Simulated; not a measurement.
# TlBi (h-MgO (five-fold) type): testing the settings of optics runs

Aim: run 2 optics inputs for TlBi (h-MgO (five-fold) type) as typed, and read from each log whether it ends well.

Program: an electronic-structure code. Level of theory: plane waves, PAW; the settings change from run to run, as each input shows. These are calculated values, not measurements.

## (1) The structure to begin with

Symmetry: P6_3/mmc, No. 194, hexagonal system. The conventional cell has a = 5.364 Å, b = 5.364 Å, c = 6.309 Å, α = 90.00°, β = 90.00°, γ = 120.00°. Around Tl (site symmetry -6m2) lie 5 Bi at 3.10 to 3.15 Å. Bi (site symmetry -6m2) has 5 Tl at 3.10 to 3.15 Å as nearest neighbours.

Structure file:

```
CELL_PARAMETERS angstrom
5.36402 0.00000 0.00000
-2.68201 4.64538 0.00000
0.00000 0.00000 6.30871
ATOMIC_POSITIONS crystal
Tl 0.33333 0.66667 0.25000
Tl 0.66667 0.33333 0.75000
Bi 0.66667 0.33333 0.25000
Bi 0.33333 0.66667 0.75000
```

The cell was relaxed beforehand with r2SCAN; those runs aren't shown. No run includes spin-orbit coupling, which matters for Bi, Tl.

For scale, an earlier run with the standard settings (PBE, 6×6×4, gaussian width 0.1 eV, scissors 0 eV) gave tallest peak of ε₂: 92.7 at 0.10 eV.

## (2) Input 1

The input, input.yaml:

```yaml
crystal:
  lattice:
    - [5.3640179687, 0.0, 0.0]
    - [-2.6820089843, 4.6453758272, 0.0]
    - [0.0, 0.0, 6.3087127487]
  atoms:
    - { symbol: Tl, position: [0.3333333333, 0.6666666667, 0.25] }
    - { symbol: Tl, position: [0.6666666667, 0.3333333333, 0.75] }
    - { symbol: Bi, position: [0.6666666667, 0.3333333333, 0.25] }
    - { symbol: Bi, position: [0.3333333333, 0.6666666667, 0.75] }
kpoints:
  mp_grid: { grid: [6, 6, 2] }
hamiltonian:
  xc: r2scan
scf:
  occupations: { method: fermi_dirac, width: 0.02 }
output:
  optics:
    e_range: [0.5, 6]
    de: 0.1
    sigma: 0.25
    scissors: 0
    scheme: gaussian
    drude_damping: 0.2
    bands: { spectra_wanted_up_to: 6 }
    kdotp_interpolation: "off"
```

Launch:

```
$ dft run input.yaml --threads 4 --pin off --max-ram 3686MiB --backend cpu --events-out ev --progress --plain --runs-dir out
```

The program printed, shortened:

```text
Warning: RAYON_NUM_THREADS=4 ignored (pool sized by the plan → 4); use --threads N
[...]
Pseudopotentials: kind: paw
Pseudopotential: Tl, paw, valence charge 13, recommended cutoff 500 eV (meta_gga), Tl.paw
Pseudopotential: Bi, paw, valence charge 15, recommended cutoff 500 eV (meta_gga), Bi.paw
Functional definition: r2SCAN
[...]
Crystal: 4 atoms, lattice volume = 157.200 Å³
Basis set: ecut = 500 eV, 3995 PW (Γ), exchange–correlation on 160×160×192 points (64 copies of the dense FFT grid, shifted against one another)
Bands: 34, of which v1, the nominal top of the filled ones, is band 28 counted from 1 (27 counted from 0)
Symmetry: 24 space group operations
Space group: P63/mmc (ITA 194), of the structure as read, at distance tolerance 5.4e-5 Å
k-points: 14 of 72
[...]
SCF iter   1: F=—  HF=-47738.346675 eV  |F-HF|=—  |Δ(HF+E_count)|=         —  Δρ=6.62e-3  dr2=5.65e-2  dr2_τ=2.00e-2  ethr=1.77e-3  ⟨swp⟩=7.7  Hψ=2057  notcnv=0
[...]
SCF iter  10: F=-47738.357935 eV  HF=-47738.357935 eV  |F-HF|=2.18e-11  |Δ(HF+E_count)|=  5.60e-10  Δρ=8.40e-8  dr2=9.21e-12  dr2_τ=3.54e-13  ethr=1.00e-12  ⟨swp⟩=7.0  Hψ=1838  notcnv=0
[...]
NSCF: frozen V_eff on 14 k-points
SCF converged after 10 iterations
Free energy (F): -47738.357935 eV
[...]
E sigma→0 (E₀):  -47738.354216 eV
Entropy (-TS):   -0.007438 eV (-1.859 meV/atom)
Fermi energy:    7.021936 eV
[...]
--- Band table (eV; the first three rows and the last of 14) ---
[...]
```

It took 23 s on 4 threads of Arm Neoverse V1, shared host; peak memory 0.82 GiB.

The run ended without an error, but left no usable result. The cause: the result files are incomplete. Its numbers aren't used.

## (3) Input 2

input.yaml, as its differences from that of step 2:

```diff
@@ -11,5 +11,5 @@
 kpoints:
-  mp_grid: { grid: [6, 6, 2] }
+  mp_grid: { grid: [6, 6, 4] }
 hamiltonian:
-  xc: r2scan
+  xc: pbesol
 scf:
@@ -18,9 +18,9 @@
   optics:
-    e_range: [0.5, 6]
-    de: 0.1
-    sigma: 0.25
+    e_range: [0.5, 10]
+    de: 0.05
+    sigma: 0.05
     scissors: 0
-    scheme: gaussian
-    drude_damping: 0.2
-    bands: { spectra_wanted_up_to: 6 }
+    scheme: fermi_dirac
+    drude_damping: 0.05
+    bands: { spectra_wanted_up_to: 10 }
     kdotp_interpolation: "off"
```

Launch:

```
$ dft run input.yaml --threads 4 --pin off --max-ram 3686MiB --backend cpu --events-out ev --progress --plain --runs-dir out
```

The program printed:

```text
Warning: RAYON_NUM_THREADS=4 ignored (pool sized by the plan → 4); use --threads N
Engine: dft, aarch64-unknown-linux-gnu
[... 1 set-up line as earlier in the session ...]
Pseudopotential: Tl, paw, valence charge 13, recommended cutoff 420 eV (normal), Tl.paw
Pseudopotential: Bi, paw, valence charge 15, recommended cutoff 420 eV (normal), Bi.paw
Functional definition: PBEsol
  exchange = pbesol_x
  correlation = pbesol_c
Crystal: 4 atoms, lattice volume = 157.200 Å³
Basis set: ecut = 420 eV, 3039 PW (Γ)
Bands: 34, of which v1, the nominal top of the filled ones, is band 28 counted from 1 (27 counted from 0)
[... 2 set-up lines as earlier in the session ...]
k-points: 21 of 144
Non-local potential: Tl, projectors of the file, l = 0: 2, l = 1: 2, l = 2: 2, l = 3: 1
Non-local potential: Bi, projectors of the file, l = 0: 2, l = 1: 2, l = 2: 2, l = 3: 2
PAW form: soft (Blöchl's): semilocal exchange-correlation on the pseudo side does not see the compensation charge
PAW frozen core: Tl, regenerated for the run's functional, and the local potential with it (the file was generated under x = pbe(κ = 0.804, μ = 0.2195149727645171), c = pbe(β = 0.06672455060314922))
PAW frozen core: Bi, regenerated for the run's functional, and the local potential with it (the file was generated under x = pbe(κ = 0.804, μ = 0.2195149727645171), c = pbe(β = 0.06672455060314922))
PAW one-centre angular grid: Tl, 590 points (default); XC on 64 Gauss nodes
PAW one-centre angular grid: Bi, 590 points (default); XC on 64 Gauss nodes
Initial density: superposition of atomic densities (neutral atoms: chi_scale 0, normalization atom), corrected by the library's trained network
Initial wavefunctions: pseudopotential atomic-orbital guess
Functional: x = pbesol(κ = 0.804, μ = 0.12345679012345678), c = pbesol(β = 0.046)
SCF iter   1: F=—  HF=-47074.195298 eV  |F-HF|=—  |Δ(HF+E_count)|=         —  Δρ=2.08e-3  dr2=1.08e-2  ethr=1.77e-3  ⟨swp⟩=7.1  Hψ=3332  notcnv=0
preconditioner: auto → LDOS  [metal: Δε(μ)=0.052 eV  Ē_g=16.244 eV  σ=0.020 eV  W_gap=0.46  n_scr=22 (ndim 8)  ℏωp=22.2 eV  f_vac=0.139  D(μ)=2.94/eV (n_scr^D=20)  β→1.0]
SCF iter   2: F=—  HF=-47074.191444 eV  |F-HF|=—  |Δ(HF+E_count)|=   3.85e-3  Δρ=1.51e-3  dr2=2.95e-3  ethr=1.93e-5  ⟨swp⟩=2.6  Hψ=1538  notcnv=0  defer=26
SCF iter   3: F=—  HF=-47074.190308 eV  |F-HF|=—  |Δ(HF+E_count)|=   1.14e-3  Δρ=2.30e-4  dr2=1.33e-4  ethr=5.27e-6  ⟨swp⟩=2.0  Hψ=1371  notcnv=0  defer=26
SCF iter   4: F=—  HF=-47074.190290 eV  |F-HF|=—  |Δ(HF+E_count)|=   1.85e-5  Δρ=3.97e-5  dr2=4.97e-6  ethr=2.38e-7  ⟨swp⟩=2.0  Hψ=1057  notcnv=0  defer=26
SCF iter   5: F=—  HF=-47074.190261 eV  |F-HF|=—  |Δ(HF+E_count)|=   2.85e-5  Δρ=3.98e-6  dr2=3.13e-8  ethr=8.88e-9  ⟨swp⟩=2.0  Hψ=1012  notcnv=0  defer=26
SCF iter   6: F=—  HF=-47074.190261 eV  |F-HF|=—  |Δ(HF+E_count)|=   3.51e-8  Δρ=1.09e-6  dr2=1.29e-9  ethr=5.59e-11  ⟨swp⟩=2.0  Hψ=1281  notcnv=0  defer=26
SCF iter   7: F=—  HF=-47074.190261 eV  |F-HF|=—  |Δ(HF+E_count)|=  4.22e-10  Δρ=4.24e-7  dr2=3.30e-10  ethr=2.30e-12  ⟨swp⟩=2.0  Hψ=1278  notcnv=0  defer=26
SCF iter   8: F=-47074.190261 eV  HF=-47074.190261 eV  |F-HF|=1.46e-11  |Δ(HF+E_count)|=  1.38e-10  Δρ=6.50e-8  dr2=7.97e-12  ethr=1.00e-12  ⟨swp⟩=6.5  Hψ=2630  notcnv=0
SCF 1 converged in 8 iterations: F = -47074.190261 eV  dr2 = 7.97e-12
NSCF: frozen V_eff on 21 k-points
SCF converged after 8 iterations
Free energy (F): -47074.190261 eV
Harris-Foulkes:  -47074.190261 eV  (|F-HF|=1.46e-11)
Internal energy: -47074.186578 eV  (E = F + TS)
E sigma→0 (E₀):  -47074.188420 eV
Entropy (-TS):   -0.003683 eV (-0.921 meV/atom)
Fermi energy:    6.959470 eV
--- Per-component energies (eV) ---
  E_band       = -359.936444
  E_kinetic    = 1273.365835
  E_local      = -5941.610929  (includes V_loc(G=0)·N_el)
  E_nonlocal   = 1760.676498
  E_hartree    = 2121.663706
  E_xc         = -754.880103
  E_vxc        = -568.893246  (∫ρ·V_xc dr)
  E_paw        = -41057.329695  (= ΣΔE_a)
  E_vpaw       = -1126.801279  (= ΣTr[D̂ρ^β])
  E_aug_tail   = -0.000851  (compensation charges beyond the density's cutoff)
  E_ewald      = -4476.327075
  E_core_change = 0.256035  (= ΣΔE_core)
  E_smearing   = -0.003683  (= −TS)
  E_closure    = 0.000000  (closes the sum)
  Σ components = -47074.190261   (vs F -47074.190261, Δ=0.00e0)
--- Band table (eV; the first three rows and the last of 21) ---
  k-point 0: bands = ["-15.5287", "-15.5235", "-15.4941", "-15.4941", "-15.4804", "-15.4804", "-15.4723", "-15.4723", "-15.4714", "-15.4714", "-4.9247", "-4.6720", "-4.2713", "-4.2713", "-4.2696", "-4.2696", "-4.2394", "-4.2394", "-4.2292", "-4.1751", "-4.1751", "-2.3392", "1.9946", "3.3398", "3.6188", "5.2834", "5.2834", "6.8324", "7.1639", "7.1639", "9.3585", "9.3585", "11.2448", "11.6543"]
  k-point 1: bands = ["-15.5258", "-15.5221", "-15.4926", "-15.4926", "-15.4834", "-15.4834", "-15.4710", "-15.4710", "-15.4709", "-15.4709", "-4.8295", "-4.4683", "-4.2913", "-4.2849", "-4.2849", "-4.2798", "-4.2798", "-4.2178", "-4.2178", "-4.1787", "-4.1787", "-2.8218", "1.7060", "2.8398", "4.8061", "5.5217", "5.5217", "6.8608", "6.8608", "8.2427", "9.4257", "9.4257", "10.8759", "10.9427"]
  k-point 2: bands = ["-15.5218", "-15.5218", "-15.4885", "-15.4885", "-15.4885", "-15.4885", "-15.4703", "-15.4703", "-15.4703", "-15.4703", "-4.5967", "-4.5967", "-4.2909", "-4.2909", "-4.2909", "-4.2909", "-4.1927", "-4.1927", "-4.1927", "-4.1927", "-3.7209", "-3.7209", "1.9685", "1.9685", "6.1493", "6.1493", "6.1493", "6.1493", "7.4876", "7.4876", "9.9645", "9.9645", "9.9645", "9.9645"]
  k-point 20: bands = ["-15.5206", "-15.5206", "-15.4878", "-15.4878", "-15.4868", "-15.4868", "-15.4732", "-15.4732", "-15.4728", "-15.4728", "-4.5718", "-4.5718", "-4.3519", "-4.3519", "-4.2385", "-4.2385", "-4.2212", "-4.2212", "-4.2037", "-4.2037", "-3.1231", "-3.1231", "0.2897", "0.2897", "4.6155", "4.6155", "7.9252", "7.9252", "9.2373", "9.2373", "9.4417", "9.4417", "10.2614", "10.2614"]
```

Run time: 22 s. Hardware: 4 threads of Arm Neoverse V1, shared host; peak memory 0.66 GiB.

From the head of optics.tsv:

```
# drude_damping_ev = 5e-2
# drude_plasma_energy_squared_ev2(xx yy zz xy xz yz) = 26.674165 26.674165 48.025046 -0.000000 0.000000 0.000000
# drude_plasma_energy_ev(xx yy zz) = 5.164704 5.164704 6.930011
# f_sum_n_eff(xx yy zz) = 32.591071 32.591071 27.378658 of n_electrons = 56.000000
# n_bands = 65
# n_bands_set_by = photon_energy
# valid_up_to_ev = 17.839168
```

The dielectric function from optics.tsv (yy equals xx), one row in 12 (narrow peaks fall between the rows):

```
E (eV)  ε₂ xx  ε₂ zz   ε₁ xx    ε₁ zz
  0.50  71.90  30.39  -66.18  -169.39
  1.10   2.89  16.78   -5.16   -19.15
  1.70  26.82  10.57  -11.89   -19.73
  2.30   2.01   0.95    4.16    -9.88
  2.90  11.74   0.50   -0.16    -4.36
  3.50   7.12   1.42   -2.31    -4.59
  4.10  15.61   0.23   -6.09    -0.96
  4.70   7.28   0.79   -4.15     1.69
  5.30   1.94   6.49   -3.86    -1.64
  5.90   1.80   2.04   -2.79     1.07
  6.50   4.23   2.55   -3.05    -3.87
  7.10   1.77   0.97   -1.94     0.85
  7.70   0.83   0.37   -1.68    -2.17
  8.30   0.96   0.15   -1.94    -0.57
  8.90   0.93   0.62   -0.62     0.00
  9.50   0.71   0.34   -0.57     0.19
```

Tallest peaks of ε₂ (mean of the periodic axes): 31.7 at 1.60 eV, 18.9 at 1.85 eV, 15.0 at 2.55 eV. At the low end of the range, 0.50 eV, ε₂ stands higher still (58.1). The range starts at 0.5 eV, above the onset, so lower lines are cut off.

## (4) How the runs ended

| input | settings | ended | result | fault | time |
| --- | --- | --- | --- | --- | --- |
| 1 | r2SCAN, 6×6×2, gaussian width 0.25 eV, scissors 0 eV | ended, no usable result |  | the result files are incomplete | 23 s |
| 2 | PBEsol, 6×6×4, fermi-dirac width 0.05 eV, scissors 0 eV | converged | tallest peak of ε₂: 58.1 at the low end of the range, 0.50 eV (the range starts at 0.5 eV, above the onset) |  | 22 s |

**Reading.** 1 ended, no usable result, 1 converged. These numbers test the settings; they aren't properties of the solid.
